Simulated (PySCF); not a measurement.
**NEVPT2(3,3)/STO-3G run of GeH2Cl (SMILES [Cl][GeH2])**

Aim: the energy change on altering one bond length of GeH2Cl at NEVPT2(3,3)/STO-3G, from 2 runs. The job is set up through a Python script.

The calculation is run with PySCF 2.14.0.

7 further runs of the same task are left out: 7 set aside as unsound or not needed.

### 1 Starting point

GeH2Cl has 4 atoms, charge 0, and is taken as a doublet. As SMILES, `[Cl][GeH2]`. Geometry: relaxed at PBE0-D4/def2-TZVP.

Bond lengths: Cl1–Ge2 2.156 Å, Ge2–H3 1.546 Å, Ge2–H4 1.546 Å. Angles: Cl1–Ge2–H3 106.8°, Cl1–Ge2–H4 106.8°, H3–Ge2–H4 112.3°.

### 2 A single-point energy at NEVPT2(3,3)/STO-3G

File geometry.xyz:

```xyz
4
ClGeH2
Cl    -1.562900     0.305200     0.993500
Ge     0.106700    -0.451100    -0.141600
H      0.072700     0.259600    -1.514200
H      1.383400    -0.113700     0.662300
```

File job.py:

```python
import numpy
from pyscf import gto, scf, mp, mcscf, mrpt

mol = gto.Mole()
mol.atom = 'geometry.xyz'
mol.charge = 0
mol.verbose = 3
mol.spin = 1
mol.basis = 'sto-3g'
mol.max_memory = 1860
mol.build()

mf = mol.ROHF()
mf.conv_tol = 1e-10
mf.kernel()
if not mf.converged:
    mf = mf.newton().run(mf.mo_coeff, mf.mo_occ)

pt = mp.MP2(scf.addons.convert_to_uhf(mf)).run()
noons, natorbs = mcscf.addons.make_natural_orbitals(pt)
print('natural occupations', numpy.round(noons[:40], 4))
cas = mcscf.CASSCF(mf, 3, 3)
cas.fix_spin_(ss=0.75)
cas.natorb = True
cas.kernel(natorbs)
e_pt2 = mrpt.NEVPT(cas).kernel()
energy = cas.e_tot + e_pt2
print('E = %.10f Eh' % energy)
```

Run with:

```bash
OMP_NUM_THREADS=1 python job.py
```

Standard output:

```text
converged SCF energy = -2507.5060616782
E(UMP2) = -2507.53990233661  E_corr = -0.0338406584079288
E(SCS-UMP2) = -2507.54486114034  E_corr = -0.0387994621343634
natural occupations [2.     2.     2.     2.     2.     2.     2.     2.     2.     2.
 2.     2.     2.     2.     1.9999 1.9999 1.9998 1.9997 1.9996 1.9996
 1.9991 1.9984 1.9931 1.9891 1.9866 1.0013 0.013  0.0107 0.0101]
CASSCF energy = -2507.51283730826
CASCI E = -2507.51283730826  E(CI) = -2.20348099189641  S^2 = 0.7500000
Sr    (-1)',   E = -0.00145088043186
Si    (+1)',   E = -0.00045198045796
Sijrs (0)  ,   E = -0.00837012296079
Sijr  (+1) ,   E = -0.00371197154442
Srsi  (-1) ,   E = -0.00105812249136
Srs   (-2) ,   E = -0.00238985942376
Sij   (+2) ,   E = -0.00210346693677
Sir   (0)' ,   E = -0.01168190559011
Nevpt2 Energy = -0.031218309837016
E = -2507.5440556181 Eh
```

Wall time 1 s (1 thread of Arm Neoverse V1, shared host); peak memory 0.12 GiB.

### 3 The distorted shape

File run.py:

```python
import numpy
from pyscf import gto, scf, mp, mcscf, mrpt

system = gto.Mole()
system.atom = '''
Cl    -2.876352    -1.034874     4.990018
Ge     0.278735    -2.464074     2.844990
H      0.137383     0.490573    -2.861423
H      2.691348    -1.826481     4.364141
'''
system.verbose = 3
system.max_memory = 1860
system.basis = 'sto-3g'
system.unit = 'bohr'
system.spin = 1
system.build()

hf = scf.ROHF(system)
hf.conv_tol = 1e-10
hf.kernel()
if not hf.converged:
    hf = hf.newton().run(hf.mo_coeff, hf.mo_occ)

pt = mp.MP2(scf.addons.convert_to_uhf(hf)).run()
noons, natorbs = mcscf.addons.make_natural_orbitals(pt)
print('natural occupations', numpy.round(noons[:40], 4))
cas = mcscf.CASSCF(hf, 3, 3)
cas.fix_spin_(ss=0.75)
cas.natorb = True
cas.kernel(natorbs)
e_pt2 = mrpt.NEVPT(cas).kernel()
etot = cas.e_tot + e_pt2
print('E = %.10f Eh' % etot)
```

Run with:

```bash
OMP_NUM_THREADS=1 python run.py
```

Standard output:

```text
converged SCF energy = -2507.37566673116
E(UMP2) = -2507.41015695166  E_corr = -0.0344902205016487
E(SCS-UMP2) = -2507.41474455953  E_corr = -0.0390778283706055
natural occupations [2.     2.     2.     2.     2.     2.     2.     2.     2.     2.
 2.     2.     2.     1.9999 1.9999 1.9999 1.9999 1.9998 1.9997 1.9997
 1.9992 1.9952 1.9915 1.9879 1.9801 1.     0.0176 0.0154 0.0143]
CASSCF energy = -2507.38834488539
CASCI E = -2507.38834488539  E(CI) = -1.98629846004133  S^2 = 0.7500000
Sr    (-1)',   E = -0.00000216269435
Si    (+1)',   E = -0.00001141033172
Sijrs (0)  ,   E = -0.01638258854841
Sijr  (+1) ,   E = -0.00423188864122
Srsi  (-1) ,   E = -0.00103565640570
Srs   (-2) ,   E = -0.00251294928834
Sij   (+2) ,   E = -0.00074097896000
Sir   (0)' ,   E = -0.00039676605291
Nevpt2 Energy = -0.025314400922638
E = -2507.4136592863 Eh
```

Wall time 1.1 s (1 thread of Arm Neoverse V1, shared host); peak memory 0.12 GiB.

### 4 Results

At NEVPT2(3,3)/STO-3G:

| quantity | value |
| --- | --- |
| first shape: total energy | -2507.54406 Eh |
| first shape: dipole moment (Hartree–Fock density) | 3.22 D |
| distorted shape: total energy | -2507.41366 Eh |
| distorted shape: dipole moment (Hartree–Fock density) | 2.63 D |
| energy change with the Ge2–H3 bond stretched from 1.546 to 3.401 Å | 3.548 eV |

With the Ge2–H3 bond stretched from 1.546 to 3.401 Å the energy rises by 3.55 eV (82 kcal/mol). The first shape isn't relaxed at this level, so the change isn't measured from a minimum. The minimal basis adds a large error of its own.
